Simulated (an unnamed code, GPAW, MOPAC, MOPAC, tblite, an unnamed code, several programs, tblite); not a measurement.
**What cheap methods get right for LuP (a single layer)**

LuP as a single layer in vacuum is computed with 7 methods, from the cheapest up to r2SCAN.

Program: MOPAC, tblite, the unnamed code (versions at each run). Level of theory: no spin polarisation, static lattice; gaps from single points on the cell relaxed beforehand with r²SCAN. These are calculated values, not measurements.

## 1. The starting structure

Symmetry: P-6m2, No. 187, hexagonal system. Conventional cell: a = 4.458 Å, b = 4.458 Å, c = 24.600 Å, α = 90.00°, β = 90.00°, γ = 120.00°. Lu (site symmetry -6m2) has 3 P at 2.57 Å as nearest neighbours. P (site symmetry -6m2) has 3 Lu at 2.57 Å as nearest neighbours.

As a file:

```xyz
2
Lattice="4.4583 0.0000 0.0000 -2.2291 3.8610 0.0000 0.0000 0.0000 24.6000" Properties=species:S:1:pos:R:3 pbc="T T T"
Lu    0.0000    2.5740    8.1989
P     2.2291    1.2870    8.2011
```

The cell holds a single layer (honeycomb monolayer) with vacuum along c; the form is built, and need not be the compound's stable one.

## 2. PM6 (semi-empirical, MOPAC 23.2.5)

The gap of PM6 and PM7 is a difference of Hartree-Fock-like orbital energies, with no screening; it often comes out too large, and it hangs on the parameters.

Input file run.mop:

```
PM6 1SCF GRADIENTS AUX(PRECISION=6) THREADS=1
crystal as a cluster of 3x3x1 conventional cells

Lu 0.000000 1 2.573984 1 8.198930 1
P 2.229136 1 1.286992 1 8.201070 1
Lu -2.229136 1 6.434961 1 8.198930 1
P 0.000000 1 5.147969 1 8.201070 1
Lu -4.458272 1 10.295938 1 8.198930 1
P -2.229136 1 9.008946 1 8.201070 1
Lu 4.458272 1 2.573984 1 8.198930 1
P 6.687408 1 1.286992 1 8.201070 1
Lu 2.229136 1 6.434961 1 8.198930 1
P 4.458272 1 5.147969 1 8.201070 1
Lu 0.000000 1 10.295938 1 8.198930 1
P 2.229136 1 9.008946 1 8.201070 1
Lu 8.916544 1 2.573984 1 8.198930 1
P 11.145680 1 1.286992 1 8.201070 1
Lu 6.687408 1 6.434961 1 8.198930 1
P 8.916544 1 5.147969 1 8.201070 1
Lu 4.458272 1 10.295938 1 8.198930 1
P 6.687408 1 9.008946 1 8.201070 1
Tv 13.374816 1 0.000000 1 0.000000 1
Tv -6.687408 1 11.582930 1 0.000000 1
```

Command:

```console
> mopac run.mop
```

What it wrote (excerpt; [...] marks lines left out):

```text
[...]
           Empirical Formula: Lu9 P9  =    18 atoms
[...]
     SCF FIELD WAS ACHIEVED
[...]
                                                       MOPAC v23.2.5 Linux
          FINAL HEAT OF FORMATION =      -2417.39848 KCAL/MOL =  -10114.39522 KJ/MOL
          GRADIENT NORM           =       1043.81788          =       246.03025 PER ATOM
          IONIZATION POTENTIAL    =          6.073171 EV
          HOMO LUMO ENERGIES (EV) =         -6.073 -0.217
          NO. OF FILLED LEVELS    =         36
          MOLECULAR WEIGHT        =       1853.4668         POINT GROUP:  C2v
          SCF CALCULATIONS        =          1
          WALL-CLOCK TIME         =      2.562 SECONDS
          COMPUTATION TIME        =      2.566 SECONDS
[...]
                             CARTESIAN COORDINATES
   1   Lu        0.000000000     2.573984000     8.198930000
   2    P        2.229136000     1.286992000     8.201070000
   3   Lu       -2.229136000     6.434961000     8.198930000
   4    P        0.000000000     5.147969000     8.201070000
   5   Lu       -4.458272000    10.295938000     8.198930000
   6    P       -2.229136000     9.008946000     8.201070000
   7   Lu        4.458272000     2.573984000     8.198930000
   8    P        6.687408000     1.286992000     8.201070000
   9   Lu        2.229136000     6.434961000     8.198930000
  10    P        4.458272000     5.147969000     8.201070000
  11   Lu        0.000000000    10.295938000     8.198930000
  12    P        2.229136000     9.008946000     8.201070000
  13   Lu        8.916544000     2.573984000     8.198930000
[...]
              NET ATOMIC CHARGES AND DIPOLE CONTRIBUTIONS
  ATOM NO.   TYPE          CHARGE      No. of ELECS.   s-Pop       p-Pop       d-Pop
    1         Lu           0.972431        2.0276     0.09821     0.43896     1.49040
    2          P          -0.972393        5.9724     1.66183     4.30934     0.00122
    3         Lu           0.972503        2.0275     0.09820     0.43898     1.49032
    4          P          -0.972466        5.9725     1.66183     4.30942     0.00122
    5         Lu           0.972416        2.0276     0.09822     0.43895     1.49041
    6          P          -0.972429        5.9724     1.66183     4.30938     0.00122
    7         Lu           0.972391        2.0276     0.09821     0.43895     1.49045
    8          P          -0.972365        5.9724     1.66183     4.30931     0.00122
    9         Lu           0.972471        2.0275     0.09821     0.43897     1.49035
   10          P          -0.972458        5.9725     1.66183     4.30941     0.00122
   11         Lu           0.972354        2.0276     0.09823     0.43893     1.49048
   12          P          -0.972428        5.9724     1.66183     4.30938     0.00122
[...]
 * JOB ENDED NORMALLY *
[...]
```

Wall time 2.8 s (1 thread of Intel Xeon Platinum 8488C (Sapphire Rapids), shared host); peak memory 0.019 GiB.

Gap 5.86 eV. The 18 atoms of the cluster fold only a few k-points onto the zone centre, so gap and energy may not be converged in the cluster's size. The state is unphysical (a heat of formation of -134 kcal/mol an atom), so these numbers say nothing of the crystal.

## 3. PM7 (semi-empirical, MOPAC 23.2.5)

Input file run.mop:

```
PM7 1SCF GRADIENTS AUX(PRECISION=6) THREADS=1
crystal as a cluster of 3x3x1 conventional cells

Lu 0.000000 1 2.573984 1 8.198930 1
P 2.229136 1 1.286992 1 8.201070 1
Lu -2.229136 1 6.434961 1 8.198930 1
P 0.000000 1 5.147969 1 8.201070 1
Lu -4.458272 1 10.295938 1 8.198930 1
P -2.229136 1 9.008946 1 8.201070 1
Lu 4.458272 1 2.573984 1 8.198930 1
P 6.687408 1 1.286992 1 8.201070 1
Lu 2.229136 1 6.434961 1 8.198930 1
P 4.458272 1 5.147969 1 8.201070 1
Lu 0.000000 1 10.295938 1 8.198930 1
P 2.229136 1 9.008946 1 8.201070 1
Lu 8.916544 1 2.573984 1 8.198930 1
P 11.145680 1 1.286992 1 8.201070 1
Lu 6.687408 1 6.434961 1 8.198930 1
P 8.916544 1 5.147969 1 8.201070 1
Lu 4.458272 1 10.295938 1 8.198930 1
P 6.687408 1 9.008946 1 8.201070 1
Tv 13.374816 1 0.000000 1 0.000000 1
Tv -6.687408 1 11.582930 1 0.000000 1
```

Command:

```console
> mopac run.mop
```

What it wrote:

```text
be used
 *  1SCF       - DO 1 SCF AND THEN STOP
 *  THREADS=1  - MULTI-THREADING NOT USED
 *  T=         - A TIME OF 172800.0 SECONDS REQUESTED
 *  DUMP=N     - RESTART FILE WRITTEN EVERY 7200.0 SECONDS REQUESTED
 *  AUX        - OUTPUT AUXILIARY INFORMATION
 *  GRADIENTS  - ALL GRADIENTS TO BE PRINTED
 *******************************************************************************
PM7 1SCF GRADIENTS AUX(PRECISION=6) THREADS=1
 crystal as a cluster of 3x3x1 conventional cells

   ATOM   CHEMICAL          X               Y               Z
  NUMBER   SYMBOL      (ANGSTROMS)     (ANGSTROMS)     (ANGSTROMS)

     1      Lu          0.00000000  *   2.57398400  *   8.19893000  *
     2       P          2.22913600  *   1.28699200  *   8.20107000  *
     3      Lu         -2.22913600  *   6.43496100  *   8.19893000  *
[... 16 lines of this table left out ...]
    20      Tv         -6.68740800  *  11.58293000  *   0.00000000  *

                   THE SYSTEM IS A LAYER STRUCTURE

                UNIT CELL TRANSLATION VECTORS

              X                Y              Z
    T1 =    13.3748160      0.0000000      0.0000000
    T2 =    -6.6874080     11.5829300      0.0000000

          CARTESIAN COORDINATES

    NO.       ATOM           X           Y           Z

     1        Lu          0.0000      2.5740      8.1989
     2         P          2.2291      1.2870      8.2011
     3        Lu         -2.2291      6.4350      8.1989
[... 14 lines of this table left out ...]
    18         P          6.6874      9.0089      8.2011

 General Reference for PM7:
 "Optimization of Parameters for Semiempirical Methods VI: More Modifications to the
 NDDO Approximations and Re-optimization of Parameters", J. J. P. Stewart, J. Mol. Mod., 1:32, 19 (2013)

           Empirical Formula: Lu9 P9  =    18 atoms

      RHF CALCULATION, NO. OF DOUBLY OCCUPIED LEVELS = 36

                   THE SYSTEM IS A LAYER STRUCTURE

                UNIT CELL TRANSLATION VECTORS

              X                Y              Z
    T1 =    13.3748160      0.0000000      0.0000000
    T2 =    -6.6874080     11.5829300      0.0000000

 -------------------------------------------------------------------------------
 PM7 1SCF GRADIENTS AUX(PRECISION=6) THREADS=1
 crystal as a cluster of 3x3x1 conventional cells

     1SCF WAS SPECIFIED, SO BFGS WAS NOT USED
     SCF FIELD WAS ACHIEVED

                              PM7 CALCULATION
                                                       MOPAC v23.2.5 Linux

          FINAL HEAT OF FORMATION =       4484.15036 KCAL/MOL =   18761.68512 KJ/MOL

          GRADIENT NORM           =       1663.77431          =       392.15538 PER ATOM
          IONIZATION POTENTIAL    =          9.436301 EV
          HOMO LUMO ENERGIES (EV) =         -9.436 -7.698
          NO. OF FILLED LEVELS    =         36
          MOLECULAR WEIGHT        =       1853.4668         POINT GROUP:  C2v

          SCF CALCULATIONS        =          1

          WALL-CLOCK TIME         =      0.422 SECONDS
          COMPUTATION TIME        =      0.425 SECONDS

          LARGEST ATOMIC GRADIENTS

          Atom     Label                     Cartesian Gradients           Cartesian Coordinates       |Gradient|
                                           X          Y          Z        X          Y          Z

            20      Tv                   0.022  -1187.386     -1.073   -6.68741   11.58293    0.00000   1187.386
            19      Tv               -1008.333   -583.719      1.057   13.37482    0.00000    0.00000   1165.103
             5      Lu                   0.001      6.590      1.062   -4.45827   10.29594    8.19893      6.675
[... 6 lines of this table left out ...]
             8       P                   0.045     -6.545     -1.063    6.68741    1.28699    8.20107      6.630

       FINAL  POINT  AND  DERIVATIVES

   PARAMETER     ATOM    TYPE            VALUE        GRADIENT
      1          1 Lu    CARTESIAN X     0.000000     -0.000878  KCAL/ANGSTROM
      2          1 Lu    CARTESIAN Y     2.573984      6.589076  KCAL/ANGSTROM
      3          1 Lu    CARTESIAN Z     8.198930      1.062501  KCAL/ANGSTROM
      4          2  P    CARTESIAN X     2.229136      0.045694  KCAL/ANGSTROM
      5          2  P    CARTESIAN Y     1.286992     -6.544979  KCAL/ANGSTROM
      6          2  P    CARTESIAN Z     8.201070     -1.062533  KCAL/ANGSTROM
      7          3 Lu    CARTESIAN X    -2.229136     -0.000073  KCAL/ANGSTROM
      8          3 Lu    CARTESIAN Y     6.434961      6.588647  KCAL/ANGSTROM
      9          3 Lu    CARTESIAN Z     8.198930      1.062503  KCAL/ANGSTROM
     10          4  P    CARTESIAN X     0.000000      0.046359  KCAL/ANGSTROM
     11          4  P    CARTESIAN Y     5.147969     -6.542332  KCAL/ANGSTROM
     12          4  P    CARTESIAN Z     8.201070     -1.062617  KCAL/ANGSTROM
     13          5 Lu    CARTESIAN X    -4.458272      0.000827  KCAL/ANGSTROM
     14          5 Lu    CARTESIAN Y    10.295938      6.590195  KCAL/ANGSTROM
     15          5 Lu    CARTESIAN Z     8.198930      1.062418  KCAL/ANGSTROM
     16          6  P    CARTESIAN X    -2.229136      0.046977  KCAL/ANGSTROM
     17          6  P    CARTESIAN Y     9.008946     -6.541366  KCAL/ANGSTROM
     18          6  P    CARTESIAN Z     8.201070     -1.062618  KCAL/ANGSTROM
     19          7 Lu    CARTESIAN X     4.458272     -0.046343  KCAL/ANGSTROM
     20          7 Lu    CARTESIAN Y     2.573984      6.542519  KCAL/ANGSTROM
     21          7 Lu    CARTESIAN Z     8.198930      1.062617  KCAL/ANGSTROM
     22          8  P    CARTESIAN X     6.687408      0.044515  KCAL/ANGSTROM
     23          8  P    CARTESIAN Y     1.286992     -6.544642  KCAL/ANGSTROM
     24          8  P    CARTESIAN Z     8.201070     -1.062532  KCAL/ANGSTROM
     25          9 Lu    CARTESIAN X     2.229136     -0.045491  KCAL/ANGSTROM
     26          9 Lu    CARTESIAN Y     6.434961      6.542137  KCAL/ANGSTROM
     27          9 Lu    CARTESIAN Z     8.198930      1.062617  KCAL/ANGSTROM
     28         10  P    CARTESIAN X     4.458272      0.045179  KCAL/ANGSTROM
     29         10  P    CARTESIAN Y     5.147969     -6.541995  KCAL/ANGSTROM
     30         10  P    CARTESIAN Z     8.201070     -1.062617  KCAL/ANGSTROM
     31         11 Lu    CARTESIAN X     0.000000     -0.044592  KCAL/ANGSTROM
     32         11 Lu    CARTESIAN Y    10.295938      6.543685  KCAL/ANGSTROM
     33         11 Lu    CARTESIAN Z     8.198930      1.062532  KCAL/ANGSTROM
     34         12  P    CARTESIAN X     2.229136      0.045798  KCAL/ANGSTROM
     35         12  P    CARTESIAN Y     9.008946     -6.541030  KCAL/ANGSTROM
     36         12  P    CARTESIAN Z     8.201070     -1.062617  KCAL/ANGSTROM
     37         13 Lu    CARTESIAN X     8.916544     -0.046260  KCAL/ANGSTROM
     38         13 Lu    CARTESIAN Y     2.573984      6.541124  KCAL/ANGSTROM
     39         13 Lu    CARTESIAN Z     8.198930      1.062618  KCAL/ANGSTROM
     40         14  P    CARTESIAN X    11.145680     -0.001229  KCAL/ANGSTROM
     41         14  P    CARTESIAN Y     1.286992     -6.590100  KCAL/ANGSTROM
     42         14  P    CARTESIAN Z     8.201070     -1.062419  KCAL/ANGSTROM
     43         15 Lu    CARTESIAN X     6.687408     -0.045408  KCAL/ANGSTROM
     44         15 Lu    CARTESIAN Y     6.434961      6.540742  KCAL/ANGSTROM
     45         15 Lu    CARTESIAN Z     8.198930      1.062619  KCAL/ANGSTROM
     46         16  P    CARTESIAN X     8.916544     -0.000564  KCAL/ANGSTROM
     47         16  P    CARTESIAN Y     5.147969     -6.587452  KCAL/ANGSTROM
     48         16  P    CARTESIAN Z     8.201070     -1.062503  KCAL/ANGSTROM
     49         17 Lu    CARTESIAN X     4.458272     -0.044509  KCAL/ANGSTROM
     50         17 Lu    CARTESIAN Y    10.295938      6.542290  KCAL/ANGSTROM
     51         17 Lu    CARTESIAN Z     8.198930      1.062534  KCAL/ANGSTROM
     52         18  P    CARTESIAN X     6.687408      0.000054  KCAL/ANGSTROM
     53         18  P    CARTESIAN Y     9.008946     -6.586487  KCAL/ANGSTROM
     54         18  P    CARTESIAN Z     8.201070     -1.062504  KCAL/ANGSTROM
     55         19 Tv    CARTESIAN X    13.374816  -1008.332942  KCAL/ANGSTROM
     56         19 Tv    CARTESIAN Y     0.000000   -583.718734  KCAL/ANGSTROM
     57         19 Tv    CARTESIAN Z     0.000000      1.057013  KCAL/ANGSTROM
     58         20 Tv    CARTESIAN X    -6.687408      0.021517  KCAL/ANGSTROM
     59         20 Tv    CARTESIAN Y    11.582930  -1187.385935  KCAL/ANGSTROM
     60         20 Tv    CARTESIAN Z     0.000000     -1.073213  KCAL/ANGSTROM

   ATOM   CHEMICAL          X               Y               Z
  NUMBER   SYMBOL      (ANGSTROMS)     (ANGSTROMS)     (ANGSTROMS)

     1      Lu          0.00000000  *   2.57398400  *   8.19893000  *
     2       P          2.22913600  *   1.28699200  *   8.20107000  *
     3      Lu         -2.22913600  *   6.43496100  *   8.19893000  *
[... 16 lines of this table left out ...]
    20      Tv         -6.68740800  *  11.58293000  *   0.00000000  *

                             CARTESIAN COORDINATES

   1   Lu        0.000000000     2.573984000     8.198930000
   2    P        2.229136000     1.286992000     8.201070000
   3   Lu       -2.229136000     6.434961000     8.198930000
[... 14 lines of this table left out ...]
  18    P        6.687408000     9.008946000     8.201070000

           Empirical Formula: Lu9 P9  =    18 atoms

                  EIGENVALUES
 -55.08982 -50.06289 -50.06275 -49.99809 -49.99809 -49.99805 -49.99803 -49.51188
 -49.51188 -24.69200 -24.69200 -21.57918 -21.57913 -21.57034 -21.57034 -21.57031
 -21.57029 -12.41632 -12.41632 -12.24017 -12.24017 -12.23829 -12.23829 -12.23828
[... 17 lines of this table left out ...]
 113.99247 113.99249

              NET ATOMIC CHARGES AND DIPOLE CONTRIBUTIONS

  ATOM NO.   TYPE          CHARGE      No. of ELECS.   s-Pop       p-Pop       d-Pop
    1         Lu           0.786102        2.2139     1.09311     0.00033     1.12046
    2          P          -0.786104        5.7861     1.73246     4.03064     0.02300
    3         Lu           0.786103        2.2139     1.09311     0.00033     1.12046
[... 14 lines of this table left out ...]
   18          P          -0.786101        5.7861     1.73246     4.03064     0.02300

          ATOMIC ORBITAL ELECTRON POPULATIONS

     Atom    s        px        py        pz      x^2-y^2     xz        z^2       yz        xy
    1 Lu   1.09311   0.00015   0.00016   0.00002   0.43761   0.13010   0.08152   0.13106   0.34017
    2  P   1.73246   1.08361   1.20909   1.73794   0.00710   0.00044   0.00801   0.00044   0.00701
    3 Lu   1.09311   0.00015   0.00016   0.00002   0.43761   0.13010   0.08152   0.13106   0.34017
[... 14 lines of this table left out ...]
   18  P   1.73246   1.08361   1.20909   1.73794   0.00710   0.00044   0.00801   0.00044   0.00701

 **********************
 *                    *
 * JOB ENDED NORMALLY *
 *                    *
 **********************

 TOTAL JOB TIME:             0.44 SECONDS

 == MOPAC DONE ==
```

Run time: 0.48 s. Hardware: 1 thread of Intel Xeon Platinum 8488C (Sapphire Rapids), shared host; peak memory 0.019 GiB.

Gap 1.74 eV. The 18 atoms of the cluster fold only a few k-points onto the zone centre, so gap and energy may not be converged in the cluster's size. The state is unphysical (a heat of formation of +249 kcal/mol an atom), so these numbers say nothing of the crystal.

## 4. GFN1-xTB (tight binding, tblite 0.8.0)

Input file run.py:

```python
import json
from ase import Atoms
from ase.build import make_supercell
from ase.units import Bohr, GPa, Hartree
from tblite.interface import Calculator

atoms = Atoms(['Lu', 'P'],
              cell=[[4.45827192, 0.0, 0.0], [-2.22913596, 3.86097674, 0.0], [0.0, 0.0, 24.6]],
              scaled_positions=[[0.333333333, 0.666666667, 0.333289846], [0.666666667, 0.333333333, 0.333376821]],
              pbc=True)
cluster = make_supercell(atoms, [[3, 0, 0], [0, 3, 0], [0, 0, 1]])
calc = Calculator('GFN1-xTB', cluster.numbers, cluster.positions / Bohr, lattice=cluster.cell[:] / Bohr, periodic=cluster.pbc)
calc.set('temperature', 0.02 / Hartree)
calc.set('max-iter', 150)
res = calc.singlepoint()
levels = res.get('orbital-energies') * Hartree
nv = round(res.get('orbital-occupations').sum() / 2)
cells = len(cluster) // len(atoms)
out = {'energy_per_cell': res.get('energy') * Hartree / cells, 'homo': levels[nv - 1], 'lumo': levels[nv],
       'stress': (-res.get('virial') * Hartree / cluster.get_volume() / GPa).tolist(), 'charges': res.get('charges')[:len(atoms)].tolist(), 'electrons': 2 * nv / cells}
json.dump(out, open('results.json', 'w'))
for key, value in out.items():
    print(key, value)
```

Command:

```console
> python run.py
```

What it wrote:

```text
------------------------------------------------------------
  cycle        total energy    energy error   density error
------------------------------------------------------------
      1     -28.79568043906  -2.8895175E+01   1.1810531E+00
      2     -29.75811042052  -9.6242998E-01   6.1871309E-01
      3     -30.93048750164  -1.1723771E+00   5.7289516E-01
      4     -31.58047938883  -6.4999189E-01   7.4585033E-02
      5     -31.56869203499   1.1787354E-02   7.2735758E-02
      6     -31.59146600729  -2.2773972E-02   9.2049886E-03
      7     -31.59178882418  -3.2281689E-04   2.0930179E-03
      8     -31.59180012419  -1.1300004E-05   1.0854512E-03
      9     -31.59180346249  -3.3383017E-06   5.1220071E-04
     10     -31.59180429987  -8.3738365E-07   1.1976185E-04
     11     -31.59180434993  -5.0058606E-08   8.5823560E-06
------------------------------------------------------------

energy_per_cell -95.51742037469381
homo -6.202909753160888
lumo -5.763501620497003
stress [[0.6142458402554225, -2.7976827427472758e-05, -4.779774261186678e-10], [-2.7976827427449173e-05, 0.6142135339099044, 2.7507649572985056e-10], [-4.779774261342371e-10, 2.750764958079853e-10, 0.05831145457981876]]
charges [0.6939777663553925, -0.6939714435169342]
electrons 8.0
```

Gap 0.44 eV. The 18 atoms of the cluster fold only a few k-points onto the zone centre, so gap and energy may not be converged in the cluster's size.

(Part 1 of 2 ends here.)
